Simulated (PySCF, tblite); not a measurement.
# C₂H₁₂B₂N₂Si₂: geometry, infrared bands and NMR shifts

Aim: predict the infrared bands and NMR shifts of C₂H₁₂B₂N₂Si₂ (`BN1[SiH2]CNB1C[SiH3]`).

Programs: tblite 0.8.0 and PySCF 2.14.0, with density-fitted response routines of our own. Each step states its level of theory. These are calculated values for one molecule in the gas phase, unless marked as measured. Atoms count from 0, in the outputs and in this text.

**1. The molecule as given**

20 atoms, charge 0, multiplicity 1; geometry from: force field or distance geometry start.

Bonds of the start (Å): B0–N1 1.48, N1–Si2 1.77, Si2–C3 1.88, C3–N4 1.42, N4–B5 1.49, B5–C6 1.60, C6–Si7 1.87, B5–N1 1.54, B0–H8 1.19, B0–H9 1.19, Si2–H10 1.46, Si2–H11 1.45, C3–H12 1.13, C3–H13 1.11, N4–H14 1.04, C6–H15 1.12, C6–H16 1.12, Si7–H17 1.47, Si7–H18 1.47, Si7–H19 1.48.

**2. Optimising the geometry with GFN2-xTB**

What the job is given:

```
{"job": {"kind": "relax", "xc": "GFN2-xTB", "basis": "xTB"}, "charge": 0, "multiplicity": 1}
B     -1.033100     2.262700    -0.240400
N     -0.663800     1.101100     0.590500
Si    -1.980200     0.011300     1.057400
C     -1.812500    -1.178400    -0.389600
N     -0.584000    -0.832600    -1.005600
B      0.219100     0.069600    -0.128500
C      1.502000    -0.506300     0.639700
Si     3.070100    -0.258400    -0.341700
H     -0.405700     3.265000    -0.107500
H     -1.710100     2.215400    -1.216100
H     -3.294600     0.641000     1.108900
H     -1.603200    -0.715600     2.253300
H     -1.857700    -2.237300    -0.004000
H     -2.699200    -1.049300    -1.046000
H     -0.649500    -0.539800    -1.997700
H      1.668300     0.009100     1.623600
H      1.313800    -1.581200     0.875700
H      2.857000    -0.652200    -1.745100
H      4.082900    -1.135500     0.272400
H      3.575200     1.122000    -0.202300
```

The run is started by

```
> OMP_NUM_THREADS=1 python probes_run.py task.json out
```

This one command runs all jobs of the session in turn.

Log:

```text
step      E/eV     max force
  0    -603.50043    2.485
  1    -603.72698    1.413
  2    -603.83647    0.814
  3    -603.91206    0.762
  4    -603.94909    0.467
  5    -603.97281    0.361
  6    -603.99179    0.463
  7    -604.01556    0.429
  8    -604.03894    0.394
  9    -604.06429    0.409
 10    -604.09325    0.472
 11    -604.12716    0.527
 12    -604.16713    0.483
 13    -604.21618    0.545
 14    -604.27635    0.646
 15    -604.34924    1.003
 16    -604.44323    0.962
 17    -604.57174    1.031
 18    -604.70705    1.226
 19    -604.73790    1.785
 20    -604.93852    1.009
 21    -605.02776    0.724
 22    -605.16716    0.812
 23    -605.22622    0.769
 24    -605.33545    0.923
 25    -605.40810    1.291
 26    -605.45960    0.788
 27    -605.51003    0.409
 28    -605.55263    0.356
 29    -605.57397    0.404
 30    -605.60237    0.397
 31    -605.62106    0.292
 32    -605.63760    0.261
 33    -605.65265    0.289
 34    -605.67211    0.364
 35    -605.69186    0.334
 36    -605.70685    0.232
 37    -605.71673    0.195
 38    -605.72601    0.257
 39    -605.73832    0.241
 40    -605.75242    0.241
 41    -605.76286    0.219
 42    -605.77454    0.269
 43    -605.78553    0.231
 44    -605.79759    0.241
 45    -605.81010    0.196
 46    -605.82327    0.275
 47    -605.83685    0.295
 48    -605.84806    0.294
 49    -605.85687    0.276
 50    -605.86648    0.320
 51    -605.88215    0.372
 52    -605.90026    0.362
 53    -605.91411    0.281
 54    -605.92342    0.257
 55    -605.93460    0.247
 56    -605.94859    0.364
 57    -605.96363    0.350
 58    -605.97633    0.298
 59    -605.98535    0.285
 60    -605.99325    0.449
 61    -606.00369    0.409
 62    -606.02063    0.257
 63    -606.02828    0.241
 64    -606.03925    0.201
 65    -606.05120    0.206
 66    -606.06241    0.175
 67    -606.06925    0.163
 68    -606.07455    0.186
 69    -606.08076    0.203
 70    -606.08765    0.154
 71    -606.09717    0.180
 72    -606.10122    0.144
 73    -606.10692    0.161
 74    -606.11153    0.148
 75    -606.11658    0.144
 76    -606.12082    0.125
 77    -606.12410    0.120
 78    -606.12687    0.149
 79    -606.13052    0.166
 80    -606.13520    0.150
 81    -606.13965    0.117
 82    -606.14273    0.115
 83    -606.14474    0.112
 84    -606.14649    0.096
 85    -606.14816    0.102
 86    -606.14998    0.102
 87    -606.15190    0.105
 88    -606.15331    0.090
 89    -606.15492    0.094
 90    -606.15595    0.078
 91    -606.15671    0.061
 92    -606.15736    0.059
 93    -606.15797    0.048
 94    -606.15855    0.050
 95    -606.15916    0.055
 96    -606.15974    0.050
 97    -606.16017    0.041
 98    -606.16042    0.041
 99    -606.16063    0.039
100    -606.16095    0.037
101    -606.16141    0.044
102    -606.16199    0.050
103    -606.16253    0.045
104    -606.16302    0.046
105    -606.16354    0.043
106    -606.16404    0.044
107    -606.16445    0.042
108    -606.16479    0.044
109    -606.16513    0.043
110    -606.16554    0.046
111    -606.16610    0.049
112    -606.16679    0.064
113    -606.16748    0.069
114    -606.16807    0.053
115    -606.16859    0.045
116    -606.16910    0.041
117    -606.16975    0.046
118    -606.17029    0.051
119    -606.17092    0.060
120    -606.17145    0.054
121    -606.17197    0.061
122    -606.17244    0.043
123    -606.17287    0.049
124    -606.17325    0.045
125    -606.17358    0.039
126    -606.17387    0.033
127    -606.17407    0.029
128    -606.17425    0.025
129    -606.17446    0.024
130    -606.17469    0.030
131    -606.17493    0.033
132    -606.17512    0.025
133    -606.17525    0.019
134    -606.17535    0.021
135    -606.17546    0.028
136    -606.17563    0.035
137    -606.17587    0.043
138    -606.17615    0.054
139    -606.17638    0.042
140    -606.17652    0.022
141    -606.17661    0.020
142    -606.17671    0.027
143    -606.17683    0.035
144    -606.17695    0.028
145    -606.17707    0.022
146    -606.17720    0.026
147    -606.17734    0.031
148    -606.17745    0.029
149    -606.17751    0.014
150    -606.17755    0.014
151    -606.17758    0.015
152    -606.17765    0.026
153    -606.17774    0.029
154    -606.17785    0.024
155    -606.17796    0.023
156    -606.17805    0.025
157    -606.17814    0.024
158    -606.17823    0.021
159    -606.17832    0.016
160    -606.17839    0.017
161    -606.17844    0.018
162    -606.17851    0.020
163    -606.17860    0.025
164    -606.17870    0.021
165    -606.17876    0.012
166    -606.17878    0.009
```

The steps of the relaxation: (not every step is listed)

| step | energy from step 0 (eV) | largest force (eV/Å) |
| --- | --- | --- |
| 0 | 0.0000 | 2.4848 |
| 1 | -0.2265 | 1.4131 |
| 2 | -0.3360 | 0.8136 |
| 3 | -0.4116 | 0.7615 |
| 4 | -0.4487 | 0.4672 |
| 5 | -0.4724 | 0.3609 |
| 6 | -0.4914 | 0.4631 |
| 7 | -0.5151 | 0.4290 |
| 8 | -0.5385 | 0.3937 |
| 23 | -1.7258 | 0.7686 |
| 38 | -2.2256 | 0.2570 |
| 53 | -2.4137 | 0.2813 |
| 68 | -2.5741 | 0.1863 |
| 83 | -2.6443 | 0.1116 |
| 98 | -2.6600 | 0.0411 |
| 113 | -2.6670 | 0.0688 |
| 128 | -2.6738 | 0.0247 |
| 143 | -2.6764 | 0.0353 |
| 158 | -2.6778 | 0.0208 |
| 161 | -2.6780 | 0.0177 |
| 162 | -2.6781 | 0.0201 |
| 163 | -2.6782 | 0.0247 |
| 164 | -2.6783 | 0.0209 |
| 165 | -2.6783 | 0.0117 |
| 166 | -2.6783 | 0.0095 |

Close pairs (by a distance rule), those that changed most:

| bond | before (Å) | after (Å) | change (Å) |
| --- | --- | --- | --- |
| N4–B5 | 1.493 | 1.391 | -0.102 |
| B0–N1 | 1.475 | 1.403 | -0.072 |
| N1–B5 | 1.536 | 1.471 | -0.065 |
| C6–H15 | 1.123 | 1.088 | -0.035 |
| C3–N4 | 1.417 | 1.452 | +0.035 |
| C3–H12 | 1.128 | 1.095 | -0.033 |
| C6–Si7 | 1.866 | 1.899 | +0.033 |
| Si2–C3 | 1.881 | 1.912 | +0.031 |

The final coordinates are the input of the step that follows.

**3. Harmonic vibrations with GFN2-xTB**

What the job is given:

```
{"job": {"kind": "ir", "xc": "GFN2-xTB", "basis": "xTB"}, "charge": 0, "multiplicity": 1}
B     -0.355648     2.034965     0.934543
N     -0.740314     0.759595     0.493835
Si    -2.376075     0.354848     0.017211
C     -1.942560    -1.458688    -0.404651
N     -0.520916    -1.535395    -0.121168
B      0.143837    -0.407068     0.346969
C      1.694379    -0.398947     0.610460
Si     2.636458     0.243569    -0.908161
H      0.748867     2.260082     1.255253
H     -1.169860     2.881161     0.984773
H     -2.807871     1.124398    -1.154368
H     -3.321705     0.459926     1.134259
H     -2.492907    -2.185206     0.202293
H     -2.137148    -1.712920    -1.451672
H     -0.088216    -2.429262    -0.294042
H      1.952234     0.229806     1.460648
H      2.057295    -1.402625     0.839471
H      2.432635    -0.669046    -2.042700
H      4.073708     0.274962    -0.600980
H      2.208658     1.586525    -1.305010
```

Log:

```text
mode    cm-1     km/mol
  1      48.8      0.04
  2      60.6      0.97
  3      93.7      0.02
  4     103.3      0.06
  5     181.5      0.80
  6     254.7      0.93
  7     272.2      0.50
  8     311.9      1.53
  9     320.3      0.02
 10     386.6      7.38
 11     485.6     18.66
 12     493.6     33.24
 13     502.6     20.96
 14     529.5     16.39
 15     545.6     42.86
 16     578.7     42.92
 17     597.5     82.98
 18     631.7     36.80
 19     675.4    118.66
 20     738.0     19.71
 21     755.3     17.14
 22     763.5    132.15
 23     776.4    306.15
 24     784.0     16.41
 25     790.7    249.55
 26     797.3    256.15
 27     801.7    220.16
 28     812.2    115.01
 29     858.6    192.75
 30     973.0     25.46
 31    1016.0     71.74
 32    1082.1      9.43
 33    1124.6     29.78
 34    1140.9    275.55
 35    1161.8      9.95
 36    1185.6      4.77
 37    1227.7    163.39
 38    1268.0     32.31
 39    1349.8    379.01
 40    1440.4    230.30
 41    1470.2      5.13
 42    1499.0     25.99
 43    2204.6    419.09
 44    2211.1    315.08
 45    2224.1    473.02
 46    2238.1    164.21
 47    2258.0    278.26
 48    2583.3    203.07
 49    2616.5    190.85
 50    2893.4     74.91
 51    2929.6     65.44
 52    2965.6     54.39
 53    3004.5     28.84
 54    3453.4      8.07
```

Which atoms move in the most intense modes:

| cm⁻¹ | km/mol | atoms |
| --- | --- | --- |
| 776 | 306.1 | H10 35 %, H11 33 % |
| 797 | 256.1 | H19 34 %, H17 26 %, H18 15 % |
| 1141 | 275.6 | C6 21 %, B5 20 %, H15 11 % |
| 1350 | 379.0 | N1 42 %, B0 41 % |
| 2205 | 419.1 | H17 64 %, H18 31 % |
| 2211 | 315.1 | H18 64 %, H17 32 % |
| 2224 | 473.0 | H11 64 %, H10 31 % |
| 2258 | 278.3 | H19 95 % |

**4. NMR shieldings: PBE0/pcSseg-1**

Same as in step 3 but for these lines:

```diff
@@ -1,2 +1,2 @@
-{"job": {"kind": "ir", "xc": "GFN2-xTB", "basis": "xTB"}, "charge": 0, "multiplicity": 1}
+{"job": {"kind": "nmr", "xc": "PBE0", "basis": "pcSseg-1"}, "charge": 0, "multiplicity": 1}
 B     -0.355648     2.034965     0.934543
```

With the program's defaults for keys left out, this is: GIAO PBE0/pcSseg-1 NMR shielding, non-relativistic, gas phase.

Log:

```text
coarse grid: 17160 points
cycle   1  E = -821.0472111979  dE =  7.347e-01  |g| = 5.417e-01  |ddm| = 3.956e+00
cycle   2  E = -820.9999467989  dE =  4.726e-02  |g| = 7.045e-01  |ddm| = 1.072e+00
cycle   3  E = -821.1176509399  dE = -1.177e-01  |g| = 9.727e-02  |ddm| = 6.860e-01
cycle   4  E = -821.1195616363  dE = -1.911e-03  |g| = 3.611e-02  |ddm| = 9.103e-02
cycle   5  E = -821.1198486024  dE = -2.870e-04  |g| = 9.133e-03  |ddm| = 3.266e-02
cycle   6  E = -821.1198683911  dE = -1.979e-05  |g| = 2.919e-03  |ddm| = 1.069e-02
cycle   7  E = -821.1198702842  dE = -1.893e-06  |g| = 7.333e-04  |ddm| = 2.665e-03
final grid: 155136 points
cycle   8  E = -821.1581082184  dE = -4.378e-05  |g| = 8.389e-03  |ddm| = 3.230e-02
cycle   9  E = -821.1580961581  dE =  1.206e-05  |g| = 1.107e-02  |ddm| = 1.653e-02
cycle  10  E = -821.1581254173  dE = -2.926e-05  |g| = 1.222e-03  |ddm| = 9.523e-03
cycle  11  E = -821.1581257401  dE = -3.227e-07  |g| = 3.050e-04  |ddm| = 9.749e-04
cycle  12  E = -821.1581257596  dE = -1.952e-08  |g| = 8.066e-05  |ddm| = 2.920e-04
cycle  13  E = -821.1581257612  dE = -1.585e-09  |g| = 2.770e-05  |ddm| = 9.396e-05
cycle  14  E = -821.1581257613  dE = -1.535e-10  |g| = 9.635e-06  |ddm| = 2.673e-05
converged SCF energy = -821.1581257613

GIAO shielding tensors (ppm)
atom      isotropic    diamagn.    paramagn.     s11        s22        s33       span
  0 B       52.673     196.523    -143.850     18.113     19.590    120.316    102.203
  1 N      113.674     327.779    -214.105    -19.869    103.121    257.769    277.638
  2 Si     365.307     880.357    -515.050    322.811    353.991    419.119     96.308
  3 C      156.472     249.157     -92.685    136.533    137.447    195.436     58.903
  4 N      164.733     324.721    -159.988     92.360    182.562    219.278    126.918
  5 B       64.925     195.296    -130.371     28.991     71.275     94.511     65.520
  6 C      191.487     258.237     -66.749    185.785    188.294    200.383     14.598
  7 Si     419.548     880.081    -460.533    387.876    399.518    471.250     83.374
  8 H       26.008      32.660      -6.652     22.882     25.596     29.546      6.664
  9 H       26.111      30.578      -4.467     24.183     25.605     28.545      4.362
 10 H       26.500      29.249      -2.749     23.443     24.234     31.824      8.381
 11 H       26.502      28.848      -2.345     23.323     24.233     31.950      8.627
 12 H       28.792      28.458       0.334     23.930     26.649     35.798     11.868
 13 H       28.789      29.509      -0.719     24.005     26.757     35.606     11.600
 14 H       28.168      34.520      -6.352     20.300     29.534     34.670     14.369
 15 H       30.989      32.990      -2.001     26.624     28.460     37.884     11.260
 16 H       31.600      32.625      -1.025     26.926     29.750     38.123     11.197
 17 H       27.866      29.760      -1.894     24.260     26.600     32.737      8.477
 18 H       27.582      28.437      -0.855     24.186     24.922     33.637      9.451
 19 H       27.901      29.850      -1.949     24.150     27.121     32.433      8.283
```

Wall time 52 s (1 thread of Arm Neoverse V1, shared host); peak memory 1 GiB.

The references, computed at this level on geometries of the same kind, shield at (ppm): 1H TMS 31.72, 13C TMS 186.9, 29Si TMS 349.2, 15N NH3 267.7, 11B BF3·OEt2 100.1. Their shielding less the atom's gives the shift. The references are single molecules in the gas phase, so shifts against H2O, NH3, PH3, H3PO4 or CFCl3 are not on the usual liquid scales and can be off by tens of ppm. Atoms listed in one row are averaged.

| atoms | environment | σ (ppm) | δ (ppm) | δ scaled to CDCl3 |
| --- | --- | --- | --- | --- |
| C3 | sp3 CH2 bonded to N and Si | 156.5 | 30.5 | 27.8 |
| C6 | sp3 CH2 bonded to B and Si | 191.5 | -4.6 | -6.4 |
| H8, H9 | hydrogen on a boron bonded to N | 26.06 | 5.66 | – |
| H10, H11 | hydrogen on a silicon bonded to C, N, in a 5-membered ring | 26.50 | 5.22 | – |
| H17, H18, H19 | hydrogen on a silicon bonded to C | 27.78 | 3.93 | – |
| H14 | hydrogen on a nitrogen bonded to C, B, in a 5-membered ring | 28.17 | 3.55 | – |
| H12, H13 | hydrogen on an sp3 CH2 bonded to N and Si | 28.79 | 2.93 | 2.86 |
| H15, H16 | hydrogen on an sp3 CH2 bonded to B and Si | 31.29 | 0.42 | 0.50 |
| B0 | boron bonded to N, 2 H | 52.7 | 47.4 | – |
| B5 | boron bonded to C, 2 N, in a 5-membered ring | 64.9 | 35.1 | – |
| N1 | nitrogen bonded to 2 B, Si, in a 5-membered ring | 113.7 | 154.1 | – |
| N4 | nitrogen bonded to C, B, H, in a 5-membered ring | 164.7 | 103.0 | – |
| Si2 | silicon bonded to C, N, 2 H, in a 5-membered ring | 365.3 | -16.1 | – |
| Si7 | silicon bonded to C, 3 H | 419.5 | -70.4 | – |

The scaled column applies a straight-line fit of computed shieldings to shifts measured in CDCl3 (root-mean-square error 0.16 ppm for H, 1.9 ppm for C).

The run also stored atomic charges by several schemes (e):

| atoms | Mulliken | IAO | Hirshfeld | ESP fit |
| --- | --- | --- | --- | --- |
| B0 | 0.16 | 0.01 | 0.12 | 0.07 |
| N1 | -0.78 | -0.56 | -0.25 | -0.06 |
| Si2 | 0.74 | 0.91 | 0.40 | 0.47 |
| C3 | -0.32 | -0.44 | -0.11 | -0.17 |
| N4 | -0.52 | -0.39 | -0.18 | -0.44 |
| B5 | 0.66 | 0.29 | 0.18 | 0.12 |
| C6 | -0.75 | -0.68 | -0.23 | -0.42 |
| Si7 | 0.47 | 0.62 | 0.31 | 0.40 |

Mayer bond orders: B0–N1 1.26, N1–Si2 0.90, Si2–C3 0.92, C3–N4 0.95, N4–B5 1.25, B5–C6 1.02, C6–Si7 0.91, B5–N1 0.92.

Ring of atoms N1, Si2, C3, N4, B5: NICS(0) -3.1, NICS(1) -2.1, NICS(1)zz -1.2 ppm (means of both faces).

**5. Results**

| quantity | value |
| --- | --- |
| strongest single infrared mode (GFN2-xTB) | 2224 cm⁻¹, 473 km/mol |
| zero-point energy (GFN2-xTB) | 89.3 kcal/mol |
| 13C shifts against TMS (PBE0/pcSseg-1) | 30.5, -4.6 ppm |
| 1H shifts against TMS (PBE0/pcSseg-1, means over atoms taken as alike) | 5.66, 5.22, 3.93, 3.55, 2.93, 0.42 ppm |
| 11B shifts against BF3·OEt2 (PBE0/pcSseg-1) | 47.4, 35.1 ppm |
| 15N shifts against NH3 (PBE0/pcSseg-1) | 154.1, 103.0 ppm |
| 29Si shifts against TMS (PBE0/pcSseg-1) | -16.1, -70.4 ppm |

**Reading.** The optimisation took 166 steps and gained 2.678 eV; among the close pairs (by a distance rule), N4–B5 changed most, from 1.493 to 1.391 Å. All 54 modes are real, so the xTB geometry is a minimum. The strongest single mode, at 2224 cm⁻¹, moves mainly H11. Unscaled tight-binding wavenumbers are off by several per cent, some by more. Its intensities can rank the bands wrongly. At PBE0/pcSseg-1: Shielding is most anisotropic at N1 (span 278 ppm, paramagnetic term -214 ppm).
